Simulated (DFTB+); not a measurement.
# [C2H2Cl4CoS2]3− (SMILES [Cl][Co-3]1([Cl])([Cl])([Cl])[S]C=C[S]1): a chain of runs, part 4 of 4

DFTB+ 25.1. The steps go on from the part before.

## (6) Outcome

This closing draws on all 4 parts.

```
                                quantity         value
run 5, GFN2-xTB: total energy at the end  -34.19718 Eh
            run 5, GFN2-xTB: HOMO energy       1.49 eV
            run 5, GFN2-xTB: LUMO energy       2.22 eV
          run 5, GFN2-xTB: HOMO–LUMO gap       0.73 eV
```

In words: Of the runs within 0.1 mEh of the first, run 2 is fastest: 0.69 s against 0.85 s. The lowest energy is that of run 3; the highest lies 0.002 eV above it. All runs together took 6.1 s, the longest 2.8 s.

Hardware used for the timed runs behind this: one thread of Intel Xeon at 2.7 GHz. Shared hosts.
